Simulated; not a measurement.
# CH₄FGe+: geometry optimisation

Aim: relax CH₄FGe+ at this level.

Computed with an electronic-structure code. Level: RKS PBE0-D4/def2-TZVP.

**1. The system as given**

SMILES `F[CH2][GeH2+]`, 7 atoms, charge 1, spin multiplicity 1.

Atoms are counted from 1 here; the program's logs count them from 0.

Bond lengths: F1–C2 1.468 Å, F1–Ge3 2.132 Å, C2–Ge3 1.941 Å, C2–H4 1.105 Å, C2–H5 1.105 Å, Ge3–H6 1.538 Å, Ge3–H7 1.537 Å. Angles: C2–F1–Ge3 62.1°, F1–C2–Ge3 76.0°, F1–C2–H4 109.3°, F1–C2–H5 109.3°, Ge3–C2–H4 119.3°, Ge3–C2–H5 119.1°, H4–C2–H5 115.3°, F1–Ge3–C2 41.9°, F1–Ge3–H6 105.1°, F1–Ge3–H7 105.1°, C2–Ge3–H6 117.6°, C2–Ge3–H7 117.6°, H6–Ge3–H7 122.7°.

As a file:

```csv
atom,x (Å),y (Å),z (Å)
F1,-0.8017,0.6982,-0.8530
C2,-0.6423,-0.6431,-0.2788
Ge3,0.8139,0.3763,0.5001
H4,-0.4251,-1.3642,-1.0877
H5,-1.5248,-0.8814,0.3427
H6,2.0859,0.5594,-0.3440
H7,0.4942,1.2547,1.7207
```

**2. Relaxation**

Input file input.yaml:

```yaml
crystal:
  periodic: [false, false, false]
  atoms:
    - { symbol: F, position_ang: [-0.801711, 0.698193, -0.853029] }
    - { symbol: C, position_ang: [-0.642342, -0.643053, -0.278755] }
    - { symbol: Ge, position_ang: [0.813854, 0.376319, 0.500063] }
    - { symbol: H, position_ang: [-0.425146, -1.36419, -1.087692] }
    - { symbol: H, position_ang: [-1.524805, -0.881351, 0.342672] }
    - { symbol: H, position_ang: [2.08592, 0.559362, -0.343968] }
    - { symbol: H, position_ang: [0.494231, 1.254728, 1.720709] }
total_charge: 1
basis:
  gaussian: { orbitals: def2-TZVP }
hamiltonian:
  xc: pbe0
  dispersion: d4
output:
  forces: true
relax:
  f_tol: 0.003
  max_steps: 120
```

The run is started by

```
> dft run input.yaml --threads 1 --pin off --max-ram 2560MiB --backend cpu --events-out ev --progress --plain --runs-dir out
```

The program printed:

```text
Warning: RAYON_NUM_THREADS=1 ignored (pool sized by the plan → 1); use --threads N
The last accepted step is kept in <dir> (removed where the run ends without a failure and the disk answers)
Engine: dft, x86_64-unknown-linux-gnu
Functional definition: PBE0
  parameter a = 0.25
  parameter kappa = 0.804
  parameter beta = 0.06672455060314922
  exchange = (1 - a)*pbe_x(kappa = kappa, mu = beta*pi^2/3) + a*exact_x
  correlation = pbe_c(beta = beta)
913 factors; their error is unknown
mean field evaluation 1: about -60308.4540 eV, gradient 7.3e1 eV
mean field evaluation 2: about -60266.3652 eV, gradient 1.6e2 eV
mean field evaluation 4: about -60317.7297 eV, gradient 1.4e1 eV
mean field evaluation 8: about -60318.1079 eV, gradient 1.7e-1 eV
mean field evaluation 16: about -60318.3819 eV, gradient 5.8e-5 eV
mean field -60318.38194142 eV, -2216.6596510794 hartree, gradient 5.8e-5 eV, S^2 0.000000; 0 other end points of the search recorded, 0 dependent functions left out
the calculation of the forces begins
reference -60318.38196669 eV, -2216.6596520083 hartree; 25, 25 occupied and 109, 109 virtual orbitals, 913 factors
relax step   1: F+E_penalty+E_count = -60318.44671934 eV  Δ(F+E_penalty+E_count) = +0.000e0 eV  max|allowed force component| = 4.782e-1 eV/Å  Δτ_max = 0.0000 Å  (26 SCF iters, accepted)
these checks for a lower state are left out or cut short: starts, cluster_reference, orbital_swaps, neighbouring_geometries, increment
913 factors; their error is unknown
mean field -60318.40753753 eV, -2216.6605917193 hartree, gradient 1.9e-5 eV, S^2 0.000000; 0 other end points of the search recorded, 0 dependent functions left out
the calculation of the forces begins
reference -60318.40756270 eV, -2216.6605926441 hartree; 25, 25 occupied and 109, 109 virtual orbitals, 913 factors
relax step   2: F+E_penalty+E_count = -60318.47217322 eV  Δ(F+E_penalty+E_count) = -2.545e-2 eV  max|allowed force component| = 1.625e-1 eV/Å  Δτ_max = 0.0183 Å  (31 SCF iters, accepted)
these checks for a lower state are left out or cut short: starts, cluster_reference, orbital_swaps, neighbouring_geometries, increment
913 factors; their error is unknown
mean field -60318.41044432 eV, -2216.6606985417 hartree, gradient 1.9e-5 eV, S^2 0.000000; 0 other end points of the search recorded, 0 dependent functions left out
the calculation of the forces begins
reference -60318.41046947 eV, -2216.6606994659 hartree; 25, 25 occupied and 109, 109 virtual orbitals, 913 factors
relax step   3: F+E_penalty+E_count = -60318.47501397 eV  Δ(F+E_penalty+E_count) = -2.841e-3 eV  max|allowed force component| = 4.317e-2 eV/Å  Δτ_max = 0.0094 Å  (31 SCF iters, accepted)
these checks for a lower state are left out or cut short: starts, cluster_reference, orbital_swaps, neighbouring_geometries, increment
913 factors; their error is unknown
mean field evaluation 32: about -60318.1353 eV, gradient 9.5e-1 eV
mean field -60318.41094794 eV, -2216.6607170493 hartree, gradient 1.9e-5 eV, S^2 0.000000; 0 other end points of the search recorded, 0 dependent functions left out
the calculation of the forces begins
reference -60318.41097311 eV, -2216.6607179743 hartree; 25, 25 occupied and 109, 109 virtual orbitals, 913 factors
relax step   4: F+E_penalty+E_count = -60318.47539979 eV  Δ(F+E_penalty+E_count) = -3.858e-4 eV  max|allowed force component| = 8.703e-2 eV/Å  Δτ_max = 0.0135 Å  (31 SCF iters, accepted)
these checks for a lower state are left out or cut short: starts, cluster_reference, orbital_swaps, neighbouring_geometries, increment
913 factors; their error is unknown
mean field -60318.41126334 eV, -2216.6607286402 hartree, gradient 1.9e-5 eV, S^2 0.000000; 0 other end points of the search recorded, 0 dependent functions left out
the calculation of the forces begins
reference -60318.41128851 eV, -2216.6607295650 hartree; 25, 25 occupied and 109, 109 virtual orbitals, 913 factors
relax step   5: F+E_penalty+E_count = -60318.47571889 eV  Δ(F+E_penalty+E_count) = -3.191e-4 eV  max|allowed force component| = 3.616e-2 eV/Å  Δτ_max = 0.0041 Å  (32 SCF iters, accepted)
these checks for a lower state are left out or cut short: starts, cluster_reference, orbital_swaps, neighbouring_geometries, increment
913 factors; their error is unknown
mean field -60318.41131700 eV, -2216.6607306122 hartree, gradient 1.9e-5 eV, S^2 0.000000; 0 other end points of the search recorded, 0 dependent functions left out
the calculation of the forces begins
reference -60318.41134216 eV, -2216.6607315368 hartree; 25, 25 occupied and 109, 109 virtual orbitals, 913 factors
relax step   6: F+E_penalty+E_count = -60318.47576253 eV  Δ(F+E_penalty+E_count) = -4.364e-5 eV  max|allowed force component| = 1.493e-2 eV/Å  Δτ_max = 0.0030 Å  (32 SCF iters, accepted)
these checks for a lower state are left out or cut short: starts, cluster_reference, orbital_swaps, neighbouring_geometries, increment
913 factors; their error is unknown
mean field -60318.41134056 eV, -2216.6607314778 hartree, gradient 1.9e-5 eV, S^2 0.000000; 0 other end points of the search recorded, 0 dependent functions left out
the calculation of the forces begins
reference -60318.41136572 eV, -2216.6607324024 hartree; 25, 25 occupied and 109, 109 virtual orbitals, 913 factors
relax step   7: F+E_penalty+E_count = -60318.47578140 eV  Δ(F+E_penalty+E_count) = -1.887e-5 eV  max|allowed force component| = 3.193e-3 eV/Å  Δτ_max = 0.0012 Å  (32 SCF iters, accepted)
these checks for a lower state are left out or cut short: starts, cluster_reference, orbital_swaps, neighbouring_geometries, increment
913 factors; their error is unknown
mean field evaluation 64: about -60318.4113 eV, gradient 2.7e-3 eV
mean field -60318.41134432 eV, -2216.6607316161 hartree, gradient 1.9e-5 eV, S^2 0.000000; 0 other end points of the search recorded, 0 dependent functions left out
the calculation of the forces begins
reference -60318.41136948 eV, -2216.6607325407 hartree; 25, 25 occupied and 109, 109 virtual orbitals, 913 factors
relax step   8: F+E_penalty+E_count = -60318.47578256 eV  Δ(F+E_penalty+E_count) = -1.159e-6 eV  max|allowed force component| = 7.016e-4 eV/Å  Δτ_max = 0.0003 Å  (32 SCF iters, accepted)
913 factors; their error is unknown
mean field -60318.41134432 eV, -2216.6607316161 hartree, gradient 1.9e-5 eV, S^2 0.000000; 1 other end points of the search recorded, 0 dependent functions left out
the calculation of the forces begins
reference -60318.41136948 eV, -2216.6607325407 hartree; 25, 25 occupied and 109, 109 virtual orbitals, 913 factors
Total energy: -60318.47580772 eV, -2216.6631006023 hartree
Atom 0 at    -0.785524     0.691626    -0.838260 Å, force     0.000072    -0.000137     0.000076 eV/Å
Atom 1 at    -0.630657    -0.646178    -0.268081 Å, force    -0.000702    -0.000634    -0.000231 eV/Å
Atom 2 at     0.796763     0.383951     0.484409 Å, force    -0.000034    -0.000030     0.000012 eV/Å
Atom 3 at    -0.426397    -1.345916    -1.073148 Å, force     0.000342     0.000314    -0.000049 eV/Å
Atom 4 at    -1.507909    -0.872755     0.330737 Å, force     0.000189     0.000346     0.000159 eV/Å
Atom 5 at     2.063457     0.550551    -0.338854 Å, force     0.000177     0.000006    -0.000142 eV/Å
Atom 6 at     0.490267     1.238729     1.703198 Å, force    -0.000045     0.000134     0.000176 eV/Å
Dipole moment:     0.177137    -0.315401     0.242760 e Å
```

It took 28 s on 1 thread of Intel Xeon Platinum 8488C (Sapphire Rapids), shared host; peak memory 0.27 GiB.

The steps of the relaxation:

```csv
step,energy from step 1 (eV),largest force component (eV/Å)
1,0.0000,0.4782
2,-0.0255,0.1625
3,-0.0283,0.0432
4,-0.0287,0.0870
5,-0.0290,0.0362
6,-0.0290,0.0149
7,-0.0291,0.0032
8,-0.0291,0.0007
```

Bonds that changed most:

```csv
bond,before (Å),after (Å),change (Å)
F1–Ge3,2.132,2.085,-0.047
C2–Ge3,1.941,1.914,-0.026
C2–H5,1.105,1.086,-0.019
C2–H4,1.105,1.086,-0.019
Ge3–H6,1.538,1.520,-0.018
Ge3–H7,1.537,1.520,-0.018
F1–C2,1.468,1.462,-0.005
```

**3. Summary of results**

| quantity | value |
| --- | --- |
| energy gained | 0.0291 eV |
| root mean square move | 0.023 Å |

In words: Bond lengths: F1–C2 1.462 Å, F1–Ge3 2.085 Å, C2–Ge3 1.914 Å, C2–H4 1.086 Å, C2–H5 1.086 Å, Ge3–H6 1.520 Å, Ge3–H7 1.520 Å. Angles: C2–F1–Ge3 62.4°, F1–C2–Ge3 74.9°, F1–C2–H4 108.7°, F1–C2–H5 108.7°, Ge3–C2–H4 119.9°, Ge3–C2–H5 119.9°, H4–C2–H5 115.2°, F1–Ge3–C2 42.6°, F1–Ge3–H6 105.8°, F1–Ge3–H7 105.8°, C2–Ge3–H6 117.9°, C2–Ge3–H7 117.9°, H6–Ge3–H7 122.7°. No frequencies were computed here.
